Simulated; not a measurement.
# Mo2Pt: one candidate structure, part 2 of 2

Aim: relax Mo2Pt from this start, ThCu2 type (P6/mmm, No. 191), and see where it ends.

DFT PBE, scalar-relativistic, plane waves, PAW. The steps go on from the part before.

**4. Full relaxation**

File input.yaml:

```yaml
crystal:
  lattice:
    - [4.5037740834, 0.0, 0.0]
    - [-2.2518870417, 3.9003827692, 0.0]
    - [0.0, 0.0, 2.6898081324]
  atoms:
    - { symbol: Mo, position: [0.3333333333, 0.6666666667, 0.5] }
    - { symbol: Mo, position: [0.6666666667, 0.3333333333, 0.5] }
    - { symbol: Pt, position: [0.0, 0.0, 0.0] }
basis:
  ecutwfc: 420
kpoints:
  mp_grid: { grid: [12, 12, 18] }
hamiltonian:
  xc: pbe
scf:
  occupations: { method: gaussian, width: 0.1 }
output:
  forces: true
  stress: true
  eigenvalues: true
relax:
  adjacent_minimum: "off"
  f_tol: 0.01
  max_steps: 80
  cell: { stress_tol: 0.05 }
```

Command:

```console
> dft run input.yaml --threads 1 --pin off --max-ram 2560MiB --backend cpu --events-out ev --progress --plain --runs-dir out
```

The program printed:

```text
Warning: RAYON_NUM_THREADS=1 ignored (pool sized by the plan → 1); use --threads N
Engine: dft, x86_64-unknown-linux-gnu
Pseudopotentials: kind: paw
Pseudopotential: Mo, paw, valence charge 14, recommended cutoff 420 eV (normal), Mo.paw
Pseudopotential: Pt, paw, valence charge 18, recommended cutoff 420 eV (normal), Pt.paw
Functional definition: PBE
  parameter kappa = 0.804
  parameter beta = 0.06672455060314922
  exchange = pbe_x(kappa = kappa, mu = beta*pi^2/3)
  correlation = pbe_c(beta = beta)
Crystal: 3 atoms, lattice volume = 47.250 Å³
Basis set: ecut = 420 eV, 927 PW (Γ), exchange–correlation on 64×64×36 points (8 copies of the dense FFT grid, shifted against one another)
Bands: 28, of which v1, the nominal top of the filled ones, is band 23 counted from 1 (22 counted from 0)
Symmetry: 24 space group operations
Space group: P6/mmm (ITA 191), of the structure as read, at distance tolerance 3.6e-5 Å
k-points: 190 of 2592
Non-local potential: Mo, projectors of the file, l = 0: 3, l = 1: 2, l = 2: 2, l = 3: 1
Non-local potential: Pt, projectors of the file, l = 0: 3, l = 1: 2, l = 2: 2, l = 3: 1
PAW form: soft (Blöchl's): semilocal exchange-correlation on the pseudo side does not see the compensation charge
PAW one-centre angular grid: Mo, 590 points (default); XC on 64 Gauss nodes
PAW one-centre angular grid: Pt, 590 points (default); XC on 64 Gauss nodes
Initial density: superposition of atomic densities (neutral atoms: chi_scale 0, normalization atom), corrected by the library's trained network
Initial wavefunctions: pseudopotential atomic-orbital guess
Functional: x = pbe(κ = 0.804, μ = 0.2195149727645171), c = pbe(β = 0.06672455060314922)
SCF iter   1: F=—  HF=-22434.947882 eV  |F-HF|=—  |Δ(HF+E_count)|=         —  Δρ=8.51e-3  dr2=4.00e-2  ethr=1.77e-3  ⟨swp⟩=5.0  Hψ=18778  notcnv=0
preconditioner: auto → none  [metal: Δε(μ)=0.015 eV  Ē_g=5.088 eV  σ=0.100 eV  W_gap=0.09  n_scr=8 (ndim 8)  ℏωp=25.3 eV  f_vac=0.000  D(μ)=2.28/eV (n_scr^D=26)  sad-step TF]
SCF iter   2: F=—  HF=-22434.947671 eV  |F-HF|=—  |Δ(HF+E_count)|=   2.11e-4  Δρ=5.34e-3  dr2=1.95e-2  ethr=8.69e-5  ⟨swp⟩=1.0  Hψ=6840  notcnv=0
SCF iter   3: F=—  HF=-22434.945678 eV  |F-HF|=—  |Δ(HF+E_count)|=   1.99e-3  Δρ=5.48e-4  dr2=5.55e-5  ethr=4.23e-5  ⟨swp⟩=2.2  Hψ=6803  notcnv=0
SCF iter   4: F=—  HF=-22434.945718 eV  |F-HF|=—  |Δ(HF+E_count)|=   4.00e-5  Δρ=1.63e-4  dr2=9.94e-6  ethr=1.21e-7  ⟨swp⟩=2.1  Hψ=8590  notcnv=0
iter 5 did not close the SCF: its close was put off for the readings that it lacked (scf_convergence_deferred on its scf_iter line)
SCF iter   5: F=-22434.945716 eV  HF=-22434.945716 eV  |F-HF|=3.07e-8  |Δ(HF+E_count)|=   1.39e-6  Δρ=1.96e-5  dr2=8.43e-8  ethr=2.16e-8  ⟨swp⟩=2.7  Hψ=9392  notcnv=0
SCF iter   6: F=-22434.945716 eV  HF=-22434.945716 eV  |F-HF|=2.22e-9  |Δ(HF+E_count)|=   6.23e-9  Δρ=4.10e-6  dr2=4.94e-9  ethr=1.83e-10  ⟨swp⟩=3.5  Hψ=20619  notcnv=0
the search or the solves at the SCF's close seem to have found levels that the self-consistency loop had missed (the run counts 1). By its estimate they hold under 1e-12 electrons; where the run keeps them, the occupations were computed again with them
SCF 1 converged in 6 iterations: F = -22434.945716 eV  dr2 = 4.94e-9
relax step   1: F+E_penalty+E_count = -22434.94571634 eV  Δ(F+E_penalty+E_count) = +0.000e0 eV  max|allowed force component| = 1.850e-16 eV/Å  Δτ_max = 0.0000 Å  P = +0.057 GPa  Ω = 47.250 Å³  (6 SCF iters, dr2 threshold 1.00e-7 eV, accepted)
Crystal: 3 atoms, lattice volume = 47.260 Å³
Basis set: ecut = 420 eV, 939 PW (Γ), exchange–correlation on 64×64×36 points (8 copies of the dense FFT grid, shifted against one another)
Initial density: handed on by an earlier stage of this run
Initial wavefunctions: those handed on with the density
iter 1 solved again at ethr=4.39e-6 eV; its pass at ethr=3.10e-3 eV (dr2=2.02e-3 eV) is discarded
SCF iter   1: F=—  HF=-22434.946318 eV  |F-HF|=—  |Δ(HF+E_count)|=         —  Δρ=2.53e-3  dr2=1.66e-3  ethr=4.39e-6  ⟨swp⟩=2.1  Hψ=28375  notcnv=0
preconditioner: auto → none  [metal: Δε(μ)=0.009 eV  Ē_g=5.120 eV  σ=0.100 eV  W_gap=0.05  n_scr=8 (ndim 8)  ℏωp=25.3 eV  f_vac=0.000  D(μ)=2.51/eV (n_scr^D=26)]
SCF iter   2: F=—  HF=-22434.946152 eV  |F-HF|=—  |Δ(HF+E_count)|=   1.66e-4  Δρ=1.15e-3  dr2=2.07e-4  ethr=3.61e-6  ⟨swp⟩=1.8  Hψ=6265  notcnv=0
SCF iter   3: F=—  HF=-22434.946210 eV  |F-HF|=—  |Δ(HF+E_count)|=   5.80e-5  Δρ=2.21e-4  dr2=7.16e-6  ethr=4.49e-7  ⟨swp⟩=1.3  Hψ=5855  notcnv=0
iter 4 did not close the SCF: its close was put off for the readings that it lacked (scf_convergence_deferred on its scf_iter line)
SCF iter   4: F=-22434.946212 eV  HF=-22434.946212 eV  |F-HF|=4.22e-8  |Δ(HF+E_count)|=   2.75e-6  Δρ=2.37e-5  dr2=7.88e-8  ethr=1.56e-8  ⟨swp⟩=2.4  Hψ=7778  notcnv=0
iter 5 did not close the SCF: its close was put off for the readings that it lacked (scf_convergence_deferred on its scf_iter line)
SCF iter   5: F=-22434.946212 eV  HF=-22434.946212 eV  |F-HF|=1.06e-9  |Δ(HF+E_count)|=   6.08e-8  Δρ=3.03e-6  dr2=2.10e-9  ethr=1.71e-10  ⟨swp⟩=2.2  Hψ=8175  notcnv=0
SCF iter   6: F=-22434.946212 eV  HF=-22434.946212 eV  |F-HF|=3.64e-12  |Δ(HF+E_count)|=  5.82e-11  Δρ=5.80e-7  dr2=4.74e-11  ethr=4.57e-12  ⟨swp⟩=1.0  Hψ=15454  notcnv=0
the search or the solves at the SCF's close seem to have found levels that the self-consistency loop had missed (the run counts 1). By its estimate they hold under 1e-12 electrons; where the run keeps them, the occupations were computed again with them
SCF 2 converged in 6 iterations: F = -22434.946212 eV  dr2 = 4.74e-11
relax step   2: F+E_penalty+E_count = -22434.94621239 eV  Δ(F+E_penalty+E_count) = -4.960e-4 eV  max|allowed force component| = 3.701e-16 eV/Å  Δτ_max = 0.0000 Å  P = +0.129 GPa  Ω = 47.260 Å³  energy of the carried Pulay correction = -3.520e-5 eV  (6 SCF iters, dr2 threshold 3.00e-7 eV, accepted)
Crystal: 3 atoms, lattice volume = 47.289 Å³
iter 1 solved again at ethr=9.59e-7 eV; its pass at ethr=3.10e-3 eV (dr2=4.41e-4 eV) is discarded
SCF iter   1: F=—  HF=-22434.950488 eV  |F-HF|=—  |Δ(HF+E_count)|=         —  Δρ=1.25e-3  dr2=4.74e-4  ethr=9.59e-7  ⟨swp⟩=2.2  Hψ=28897  notcnv=0
preconditioner: auto → none  [metal: Δε(μ)=0.005 eV  Ē_g=5.118 eV  σ=0.100 eV  W_gap=0.03  n_scr=8 (ndim 8)  ℏωp=25.3 eV  f_vac=0.000  D(μ)=2.45/eV (n_scr^D=26)]
SCF iter   2: F=—  HF=-22434.950442 eV  |F-HF|=—  |Δ(HF+E_count)|=   4.58e-5  Δρ=5.55e-4  dr2=5.77e-5  ethr=9.59e-7  ⟨swp⟩=1.6  Hψ=5858  notcnv=0
SCF iter   3: F=—  HF=-22434.950475 eV  |F-HF|=—  |Δ(HF+E_count)|=   3.36e-5  Δρ=1.05e-4  dr2=1.72e-6  ethr=1.26e-7  ⟨swp⟩=1.4  Hψ=5739  notcnv=0
iter 4 did not close the SCF: its close was put off for the readings that it lacked (scf_convergence_deferred on its scf_iter line)
SCF iter   4: F=-22434.950476 eV  HF=-22434.950476 eV  |F-HF|=8.92e-9  |Δ(HF+E_count)|=   5.72e-7  Δρ=1.18e-5  dr2=2.05e-8  ethr=3.73e-9  ⟨swp⟩=2.3  Hψ=7529  notcnv=0
iter 5 did not close the SCF: its close was put off for the readings that it lacked (scf_convergence_deferred on its scf_iter line)
SCF iter   5: F=-22434.950476 eV  HF=-22434.950476 eV  |F-HF|=1.82e-10  |Δ(HF+E_count)|=   1.46e-8  Δρ=1.68e-6  dr2=5.14e-10  ethr=4.45e-11  ⟨swp⟩=2.4  Hψ=8777  notcnv=0
SCF iter   6: F=-22434.950476 eV  HF=-22434.950476 eV  |F-HF|=7.28e-12  |Δ(HF+E_count)|=  2.18e-11  Δρ=3.39e-7  dr2=1.65e-11  ethr=1.12e-12  ⟨swp⟩=1.0  Hψ=15324  notcnv=0
SCF 3 converged in 6 iterations: F = -22434.950476 eV  dr2 = 1.65e-11
relax step   3: F+E_penalty+E_count = -22434.95047593 eV  Δ(F+E_penalty+E_count) = -4.264e-3 eV  max|allowed force component| = 2.220e-16 eV/Å  Δτ_max = 0.0000 Å  P = -0.118 GPa  Ω = 47.289 Å³  energy of the carried Pulay correction = -2.994e-5 eV  (6 SCF iters, dr2 threshold 3.00e-7 eV, accepted)
Crystal: 3 atoms, lattice volume = 47.251 Å³
iter 1 solved again at ethr=5.74e-8 eV; its pass at ethr=3.10e-3 eV (dr2=2.64e-5 eV) is discarded
SCF iter   1: F=—  HF=-22434.950473 eV  |F-HF|=—  |Δ(HF+E_count)|=         —  Δρ=1.73e-4  dr2=2.72e-5  ethr=5.74e-8  ⟨swp⟩=2.2  Hψ=23378  notcnv=0
preconditioner: auto → none  [metal: Δε(μ)=0.005 eV  Ē_g=5.119 eV  σ=0.100 eV  W_gap=0.03  n_scr=8 (ndim 8)  ℏωp=25.3 eV  f_vac=0.000  D(μ)=2.44/eV (n_scr^D=26)]
SCF iter   2: F=—  HF=-22434.950500 eV  |F-HF|=—  |Δ(HF+E_count)|=   2.65e-5  Δρ=5.20e-5  dr2=1.99e-6  ethr=5.74e-8  ⟨swp⟩=1.1  Hψ=5345  notcnv=0
SCF iter   3: F=—  HF=-22434.950499 eV  |F-HF|=—  |Δ(HF+E_count)|=   3.04e-7  Δρ=1.50e-5  dr2=1.66e-7  ethr=4.33e-9  ⟨swp⟩=1.1  Hψ=5341  notcnv=0
iter 4 did not close the SCF: its close was put off for the readings that it lacked (scf_convergence_deferred on its scf_iter line)
SCF iter   4: F=-22434.950499 eV  HF=-22434.950499 eV  |F-HF|=1.10e-9  |Δ(HF+E_count)|=   1.96e-8  Δρ=3.61e-6  dr2=2.99e-9  ethr=3.62e-10  ⟨swp⟩=2.2  Hψ=7491  notcnv=0
iter 5 did not close the SCF: its close was put off for the readings that it lacked (scf_convergence_deferred on its scf_iter line)
SCF iter   5: F=-22434.950499 eV  HF=-22434.950499 eV  |F-HF|=2.11e-10  |Δ(HF+E_count)|=  5.75e-10  Δρ=9.84e-7  dr2=3.08e-10  ethr=6.50e-12  ⟨swp⟩=2.0  Hψ=9325  notcnv=0
SCF iter   6: F=-22434.950499 eV  HF=-22434.950499 eV  |F-HF|=1.46e-11  |Δ(HF+E_count)|=    0.00e0  Δρ=1.44e-7  dr2=6.18e-12  ethr=1.00e-12  ⟨swp⟩=1.0  Hψ=11473  notcnv=0
SCF 4 converged in 6 iterations: F = -22434.950499 eV  dr2 = 6.18e-12
relax step   4: F+E_penalty+E_count = -22434.95049935 eV  Δ(F+E_penalty+E_count) = -2.342e-5 eV  max|allowed force component| = 4.441e-16 eV/Å  Δτ_max = 0.0000 Å  P = +0.078 GPa  Ω = 47.251 Å³  energy of the carried Pulay correction = -1.644e-5 eV  (6 SCF iters, dr2 threshold 1.14e-7 eV, accepted)
Crystal: 3 atoms, lattice volume = 47.266 Å³
iter 1 solved again at ethr=9.87e-9 eV; its pass at ethr=3.10e-3 eV (dr2=4.54e-6 eV) is discarded
SCF iter   1: F=—  HF=-22434.950469 eV  |F-HF|=—  |Δ(HF+E_count)|=         —  Δρ=6.94e-5  dr2=4.79e-6  ethr=9.87e-9  ⟨swp⟩=2.8  Hψ=24295  notcnv=0
preconditioner: auto → none  [metal: Δε(μ)=0.005 eV  Ē_g=5.118 eV  σ=0.100 eV  W_gap=0.03  n_scr=8 (ndim 8)  ℏωp=25.3 eV  f_vac=0.000  D(μ)=2.44/eV (n_scr^D=26)]
SCF iter   2: F=—  HF=-22434.950498 eV  |F-HF|=—  |Δ(HF+E_count)|=   2.88e-5  Δρ=2.02e-5  dr2=3.90e-7  ethr=9.87e-9  ⟨swp⟩=1.1  Hψ=5341  notcnv=0
iter 3 did not close the SCF: its close was put off for the readings that it lacked (scf_convergence_deferred on its scf_iter line)
SCF iter   3: F=-22434.950498 eV  HF=-22434.950498 eV  |F-HF|=1.04e-8  |Δ(HF+E_count)|=   5.14e-8  Δρ=4.35e-6  dr2=1.30e-8  ethr=8.48e-10  ⟨swp⟩=1.4  Hψ=5435  notcnv=0
iter 4 did not close the SCF: its close was put off for the readings that it lacked (scf_convergence_deferred on its scf_iter line)
SCF iter   4: F=-22434.950498 eV  HF=-22434.950498 eV  |F-HF|=3.27e-11  |Δ(HF+E_count)|=   1.27e-9  Δρ=9.96e-7  dr2=1.76e-10  ethr=2.83e-11  ⟨swp⟩=2.1  Hψ=6533  notcnv=0
iter 5 did not close the SCF: its close was put off for the readings that it lacked (scf_convergence_deferred on its scf_iter line)
SCF iter   5: F=-22434.950498 eV  HF=-22434.950498 eV  |F-HF|=0.00e0  |Δ(HF+E_count)|=  1.09e-11  Δρ=2.30e-7  dr2=1.04e-11  ethr=1.00e-12  ⟨swp⟩=2.5  Hψ=9041  notcnv=0
SCF iter   6: F=-22434.950498 eV  HF=-22434.950498 eV  |F-HF|=7.28e-12  |Δ(HF+E_count)|=  3.64e-12  Δρ=2.89e-8  dr2=1.83e-13  ethr=1.00e-12  ⟨swp⟩=1.0  Hψ=11400  notcnv=0
SCF 5 converged in 6 iterations: F = -22434.950498 eV  dr2 = 1.83e-13
relax step   5: F+E_penalty+E_count = -22434.95049786 eV  Δ(F+E_penalty+E_count) = +1.482e-6 eV  max|allowed force component| = 4.194e-16 eV/Å  Δτ_max = 0.0000 Å  P = -0.001 GPa  Ω = 47.266 Å³  energy of the carried Pulay correction = -2.162e-5 eV  (6 SCF iters, dr2 threshold 2.03e-8 eV, accepted)
Basis set: ecut = 420 eV, 939 PW (Γ), exchange–correlation on 60×60×40 points (8 copies of the dense FFT grid, shifted against one another)
Initial wavefunctions: pseudopotential atomic-orbital guess (no wavefunctions were taken with the density)
iter 1 solved again at ethr=3.13e-8 eV; its pass at ethr=3.10e-3 eV (dr2=1.44e-5 eV) is discarded
SCF iter   1: F=—  HF=-22434.950506 eV  |F-HF|=—  |Δ(HF+E_count)|=         —  Δρ=9.73e-5  dr2=1.19e-7  ethr=3.13e-8  ⟨swp⟩=3.1  Hψ=32401  notcnv=0
SCF iter   2: F=—  HF=-22434.950516 eV  |F-HF|=—  |Δ(HF+E_count)|=   1.07e-5  Δρ=4.84e-5  dr2=2.71e-8  ethr=2.59e-10  ⟨swp⟩=2.5  Hψ=8621  notcnv=0
SCF iter   3: F=—  HF=-22434.950519 eV  |F-HF|=—  |Δ(HF+E_count)|=   2.07e-6  Δρ=3.07e-6  dr2=6.89e-10  ethr=5.90e-11  ⟨swp⟩=1.5  Hψ=5628  notcnv=0
iter 4 did not close the SCF: its close was put off for the readings that it lacked (scf_convergence_deferred on its scf_iter line)
SCF iter   4: F=-22434.950519 eV  HF=-22434.950519 eV  |F-HF|=6.55e-11  |Δ(HF+E_count)|=   6.85e-9  Δρ=3.32e-7  dr2=9.87e-12  ethr=1.50e-12  ⟨swp⟩=2.0  Hψ=8681  notcnv=0
iter 5 did not close the SCF: its close was put off for the readings that it lacked (scf_convergence_deferred on its scf_iter line)
SCF iter   5: F=-22434.950519 eV  HF=-22434.950519 eV  |F-HF|=3.64e-12  |Δ(HF+E_count)|=  7.28e-11  Δρ=5.92e-8  dr2=7.01e-13  ethr=1.00e-12  ⟨swp⟩=1.0  Hψ=5320  notcnv=0
iter 6 did not close the SCF: its close was put off for the readings that it lacked (scf_convergence_deferred on its scf_iter line)
SCF iter   6: F=-22434.950519 eV  HF=-22434.950519 eV  |F-HF|=3.64e-12  |Δ(HF+E_count)|=  7.28e-12  Δρ=1.21e-8  dr2=2.38e-14  ethr=1.00e-12  ⟨swp⟩=1.0  Hψ=5320  notcnv=0
iter 7 did not close the SCF: its close was put off for the readings that it lacked (scf_convergence_deferred on its scf_iter line)
SCF iter   7: F=-22434.950519 eV  HF=-22434.950519 eV  |F-HF|=7.28e-12  |Δ(HF+E_count)|=  1.09e-11  Δρ=2.67e-9  dr2=9.45e-16  ethr=1.00e-12  ⟨swp⟩=1.0  Hψ=5320  notcnv=0
SCF iter   8: F=-22434.950519 eV  HF=-22434.950519 eV  |F-HF|=3.64e-12  |Δ(HF+E_count)|=  1.09e-11  Δρ=8.37e-10  dr2=4.35e-17  ethr=1.00e-12  ⟨swp⟩=2.0  Hψ=12492  notcnv=0
SCF 6 converged in 8 iterations: F = -22434.950519 eV  dr2 = 4.35e-17
relax step   6: F+E_penalty+E_count = -22434.95051851 eV  Δ(F+E_penalty+E_count) = -2.065e-5 eV  max|allowed force component| = 4.071e-16 eV/Å  Δτ_max = 0.0000 Å  P = -0.001 GPa  Ω = 47.266 Å³  stress off target by 2.28e-3 GPa  SCF on the basis re-selected at this cell (its energy is not comparable with the rows above)  (8 SCF iters)
basis re-selected at this cell: Δ(F+E_penalty+E_count) = -2.065e-5 eV, ΔP = -0.001 GPa vs the last step (what re-selecting the basis moved, of the pressure what is left beyond the Pulay correction that the steps carried, after the strain that the cell walked since its last selection, with what the two solves' SCF thresholds leave and, on support functions, any second-order correction that the steps lacked; it is no measure of the basis error at this ecutwfc). The dense FFT grid was sized anew with the basis: this SCF ran on 30×30×20 points, the steps before it on 32×32×18, so part of this shift can come from that change (see relax.cell in the input reference). This SCF's stress stands 2.28e-3 GPa from its target on what of the cell is left free (relax.cell.stress_tol is 5.00e-2 GPa) and its largest allowed force component is 4.07e-16 eV/Å (relax.f_tol is 1.00e-2 eV/Å): within both
SCF converged after 8 iterations
Free energy (F): -22434.950519 eV
Harris-Foulkes:  -22434.950519 eV  (|F-HF|=3.64e-12)
Internal energy: -22434.938297 eV  (E = F + TS)
E sigma→0 (E₀):  -22434.944408 eV
Entropy (-TS):   -0.012221 eV (-4.074 meV/atom)
Fermi energy:    21.273977 eV
--- Per-component energies (eV) ---
  E_band       = -267.719781
  E_kinetic    = 1520.457587
  E_local      = -3197.320885  (includes V_loc(G=0)·N_el)
  E_nonlocal   = 485.459384
  E_hartree    = 1130.965428
  E_xc         = -629.156637
  E_vxc        = -761.397216  (∫ρ·V_xc dr)
  E_paw        = -15856.670364  (= ΣΔE_a)
  E_vpaw       = -576.849789  (= ΣTr[D̂ρ^β])
  E_aug_tail   = 0.000282  (compensation charges beyond the density's cutoff)
  E_ewald      = -5888.673092
  E_smearing   = -0.012221  (= −TS)
  E_closure    = -0.000000  (closes the sum)
  Σ components = -22434.950519   (vs F -22434.950519, Δ=0.00e0)
--- Forces (eV/Å), atoms counted from 1 ---
  atom   1  Mo     0.00000000    -0.00000000    -0.00000000
  atom   2  Mo     0.00000000     0.00000000     0.00000000
  atom   3  Pt    -0.00000000     0.00000000     0.00000000
  max |Σ_I F_I| component: 8.41e-30 eV/Å
--- Stress (GPa, compression-positive) ---
       -0.000767      -0.000000       0.000000
       -0.000000      -0.000767       0.000000
        0.000000       0.000000      -0.002277
  P = ⅓ Tr σ = -0.0013 GPa (-0.013 kbar)
--- Band table (eV; the first three rows and the last of 190) ---
  k-point 0: bands = ["-77.5583", "-39.6310", "-39.3303", "-31.7383", "-31.7383", "-31.6309", "-14.0370", "-14.0370", "-13.2689", "-13.0581", "-13.0581", "-13.0535", "12.9179", "15.3046", "17.3621", "17.3621", "18.5063", "18.9535", "18.9535", "19.0920", "19.1750", "19.1750", "20.5813", "20.5813", "22.1789", "22.1789", "24.6920", "24.6920"]
  k-point 1: bands = ["-77.5578", "-39.6272", "-39.3268", "-31.7373", "-31.7373", "-31.6405", "-14.0329", "-14.0329", "-13.3024", "-13.0837", "-13.0552", "-13.0552", "13.0125", "15.4022", "17.3186", "17.3186", "18.5320", "18.5320", "18.5977", "19.2413", "19.5664", "19.5664", "20.5934", "20.5934", "22.1235", "22.1235", "24.5836", "24.5836"]
  k-point 2: bands = ["-77.5565", "-39.6163", "-39.3165", "-31.7346", "-31.7346", "-31.6682", "-14.0210", "-14.0210", "-13.3984", "-13.1700", "-13.0470", "-13.0470", "13.2890", "15.6843", "17.1898", "17.1898", "18.0103", "18.0103", "18.8702", "19.6826", "19.9970", "19.9970", "20.6293", "20.6293", "21.9850", "21.9850", "24.3029", "24.3029"]
  k-point 189: bands = ["-77.5428", "-39.3591", "-39.3591", "-31.9470", "-31.7076", "-31.7076", "-14.1599", "-14.1599", "-14.0184", "-13.4340", "-13.4340", "-12.8222", "15.2948", "16.1354", "16.1354", "17.9025", "17.9025", "18.1377", "18.4325", "18.4325", "20.1410", "20.1410", "21.2353", "22.0872", "23.8927", "25.3370", "25.3370", "25.5734"]
--- Relaxed structure (5 steps of the walk, 5 accepted, 1 SCFs on fresh bases) ---
  F+E_penalty+E_count = -22434.95051851 eV   max|allowed force component| = 4.071e-16 eV/Å   (the final SCF, on the basis selected at the relaxed cell)
  cell:  # Å, volume = 47.2659 Å³
    - [4.487884996311132, 3.199048149141398e-34, -3.199048149141398e-34]
    - [-2.243942498155566, 3.8866224160684717, -6.365539700051667e-34]
    - [-2.3882263985938326e-34, -5.4929207167658155e-34, 2.7097812859960473]
  atoms:
    - { symbol: Mo, position: [0.33333333333333326, 0.6666666666666665, 0.5] }
    - { symbol: Mo, position: [0.6666666666666665, 0.33333333333333326, 0.5] }
    - { symbol: Pt, position: [9.31477017236783e-35, -1.9202544993062217e-35, -1.0503968455631547e-35] }
```

Run time: 99 s. Hardware: 1 thread of Intel Xeon Platinum 8259CL at 2.50GHz (Skylake/Cascade Lake), shared host; peak memory 0.54 GiB.

Relaxation path:

```csv
step,E - E(step 1) (eV/cell),largest force component (eV/Å),pressure (GPa),volume (Å³)
1,0.0000,0.0000,0.06,47.25
2,-0.0005,0.0000,0.13,47.26
3,-0.0048,0.0000,-0.12,47.29
4,-0.0048,0.0000,0.08,47.25
5,-0.0048,0.0000,0.00,47.27
6,-0.0048,0.0000,0.00,47.27
```

Step 1 is the start. Step 6 repeats the geometry before it on a plane-wave basis chosen anew for that cell, so its energy need not be comparable with the rows above.

|  | before | after | change |
| --- | --- | --- | --- |
| a (Å) | 4.504 | 4.488 | -0.4 % |
| b (Å) | 4.504 | 4.488 | -0.4 % |
| c (Å) | 2.690 | 2.710 | +0.7 % |
| volume (Å³/atom) | 15.75 | 15.76 | 0.0 % |
| shortest distance (Å) | 2.600 | 2.591 | -0.4 % |
| space group (0.01 Å) | P6/mmm | P6/mmm | same |

The run keeps the 24 symmetry operations of the start, so it could not have lowered the symmetry.

**5. Results**

What follows sums up all 2 parts. Changes of volume or cell count from the first structure of part 1.

Formation energies count from the elements, computed with the same settings in runs not shown here.

```
                          quantity                                                                       value
                              cell  a = 4.488 Å, b = 4.488 Å, c = 2.710 Å, α = 90.00°, β = 90.00°, γ = 120.00°
                       space group                                                            P6/mmm (No. 191)
                            volume                                                               15.76 Å³/atom
                   gap on the mesh                                                                none (metal)
formation energy from the elements                                                              +0.040 eV/atom
```

What this shows: The space group stayed P6/mmm, and from the first guess the volume went from 14.45 to 15.76 Å³/atom. The formation energy of +0.04 eV/atom is positive, so the elements lie lower than this structure; another structure of the compound can lie lower. The runs treat Pt without spin-orbit coupling.
